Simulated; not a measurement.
# PrSi2Pt: from a guess to a relaxed structure, part 3 of 3

Where does this trial cell of PrSi2Pt go when cell and atoms are let free?

DFT PBE, scalar-relativistic, plane waves, PAW; 4f electrons in the core of a trivalent norm-conserving potential. Earlier steps stand in the parts before.

### 4 Full relaxation

The end of the coarse run is made exact in the group found at a tolerance of 0.06 Å and reduced to its primitive cell.

The input, input.yaml:

```yaml
crystal:
  lattice:
    - [5.1587151972, 0.0, 0.0]
    - [-2.5793575986, 4.4675784117, 0.0]
    - [0.0, 0.0, 5.4000710533]
  atoms:
    - { symbol: Pr, position: [0.0, 0.0, 0.0] }
    - { symbol: Si, position: [0.3333333333, 0.6666666667, 0.0] }
    - { symbol: Si, position: [0.6666666667, 0.3333333333, 0.0] }
    - { symbol: Pt, position: [0.0, 0.0, 0.5] }
basis:
  ecutwfc: 660
kpoints:
  mp_grid: { grid: [12, 12, 10] }
hamiltonian:
  xc: pbe
  pseudopotentials:
    kind: paw
    paw: { Pr: "pseudopotentials/pbe/nc/lanthanide_3plus/Pr.nc.paw" }
scf:
  occupations: { method: gaussian, width: 0.1 }
output:
  forces: true
  stress: true
  eigenvalues: true
  write_density: true
  write_potential: true
  elf: true
  volumetric_format: npy
relax:
  adjacent_minimum: "off"
  f_tol: 0.01
  max_steps: 80
  cell: { stress_tol: 0.05 }
```

Command:

```
dft run input.yaml --threads 1 --pin off --max-ram 2560MiB --backend cpu --events-out ev --progress --plain --runs-dir out
```

What it wrote (excerpt; [...] marks lines left out):

```text
Warning: RAYON_NUM_THREADS=1 ignored (pool sized by the plan → 1); use --threads N
Pr: read from a norm-conserving record beside PAW files; such a site has no one-centre terms, and under a hybrid no exact exchange with its core (scaled_semilocal), whatever hamiltonian.pseudopotentials.frozen_core_exchange says
[...]
Pseudopotentials: kind: paw
Pseudopotential: Pr, nc, valence charge 11, recommended cutoff 653.07327 eV (normal), <dir>
[...]
  cell:  # Å, volume = 124.6023 Å³
    - [5.161911986384662, -6.633199300378919e-34, 0.0]
    - [-2.580955993192331, 4.470346912308511, 4.645068529932356e-20]
    - [0.0, 5.61460769071059e-20, 5.3997590124425265]
  atoms:
    - { symbol: Pr, position: [1.7650923260427403e-34, 3.412798609912974e-35, 0.0] }
    - { symbol: Si, position: [0.3333333333333333, 0.6666666666666667, -7.613441811405792e-34] }
    - { symbol: Si, position: [0.6666666666666667, 0.3333333333333333, 7.60968022948316e-34] }
    - { symbol: Pt, position: [-1.3015073452304367e-34, -8.726870060504662e-35, 0.5] }
```

Run time: 3.8 min. Hardware: 1 thread of Arm Neoverse N1, shared host; peak memory 0.78 GiB.

Relaxation path:

| step | E - E(step 1) (eV/cell) | largest force component (eV/Å) | pressure (GPa) | volume (Å³) |
| --- | --- | --- | --- | --- |
| 1 | 0.0000 | 0.0000 | 0.04 | 124.46 |
| 2 | 0.0000 | 0.0000 | 0.00 | 124.60 |
| 3 | 0.0000 | 0.0000 | 0.00 | 124.60 |

Step 1 is the start. Step 3 repeats the geometry before it on a plane-wave basis chosen anew for that cell, so its energy need not be comparable with the rows above.

|  | before | after | change |
| --- | --- | --- | --- |
| a (Å) | 5.159 | 5.162 | +0.1 % |
| b (Å) | 5.159 | 5.162 | +0.1 % |
| c (Å) | 5.400 | 5.400 | 0.0 % |
| volume (Å³/atom) | 31.11 | 31.15 | +0.1 % |
| shortest distance (Å) | 2.700 | 2.700 | 0.0 % |
| space group (0.01 Å) | P6/mmm | P6/mmm | same |

The run keeps the 24 symmetry operations of the start, so it could not have lowered the symmetry.

Density in a lattice plane of the grid's cell (edges 5.16 and 5.16 Å, at 0.000 of the third edge), which holds Pr and Si.

Ten even steps from ' ' (0.06 e/Å³) to '@' (1.96 e/Å³):
```
::**@@##--..          ....          ..==%%@@++::
%%@@##==..      ............      ..::++%%@@%%##
%%++--..    ..................    ..::==##@@@@@@
--::..    ....................    ....--==++++++
..      ........    ..........      ....::::::..
      ........        ........          ....    
      ......        ........                    
    ........      ........          ......      
    ......................    ................  
    ..................      ..................  
    ................    ......................  
        ......          ........      ........  
                      ........        ......    
      ....          ........        ........    
....::::::....      ..........    ........      
--++++++==--....    ....................    ..::
%%@@@@@@##==::..    ..................    ..--++
%%##%%@@%%++::..      ............      ..==##@@
::::++@@%%==..          ....          ..--##@@**
  ..**@@**--..                      ..--**@@**..
```
Columns run along the first of these edges and rows up along the second, over one cell in 24 and 20 even steps from the bottom left corner. Atoms in the plane (fractional): Pr at (0.00, 0.00), Si at (0.33, 0.67), Si at (0.67, 0.33).

ELF in the same plane.

Ten even steps from '0' (0.05) to '9' (0.86):
```
048973124677776421489830
799732357899987422589975
996323689999997422589999
742247898778998422468998
212479876667897421234553
125798667657997421111111
357997677668986432222222
568987566689976556666655
678997667899766788999876
678999899987678999899987
667899988766799876679987
555666665567998666578986
322222223468986677679975
111111112479975676689752
235543212479876667897421
789986422489987789874224
999998522479999998632369
757998522478999875323799
003898412467777642137984
005996212456665421269950
```
Columns run along the first of these edges and rows up along the second, over one cell in 24 and 20 even steps from the bottom left corner. Atoms in the plane (fractional): Pr at (0.00, 0.00), Si at (0.33, 0.67), Si at (0.67, 0.33).

Both are smooth fields of the valence electrons: close to the nuclei they are not physical.

The highest ELF values outside the cores: 0.83 in the shell around Si, 1.0 Å from Si.

### 5 Summary of results

This closing draws on all 3 parts. Changes of volume or cell count from the first structure of part 1.

| quantity | value |
| --- | --- |
| symmetry at the end (tolerance 0.05 Å) | space group P6/mmm (No. 191) |
| conventional cell | a = 5.162 Å, b = 5.162 Å, c = 5.400 Å, α = 90.00°, β = 90.00°, γ = 120.00° |
| volume | 31.15 Å³/atom |
| energy over the elements | +0.99 eV/atom |
| gap on the mesh | none (metal) |

**Reading.** The space group P6/mmm (No. 191) is kept, and the volume per atom grows by 43.8 % from the first guess. The formation energy is positive, so the separate elements lie lower. No finished test with a distortion of lower symmetry is shown, so the end may be a saddle point. The runs treat Pr, Pt without spin-orbit coupling. The lanthanide's 4f electrons sit in the core of its potential, so it is trivalent by construction and shows no f bands or moments.

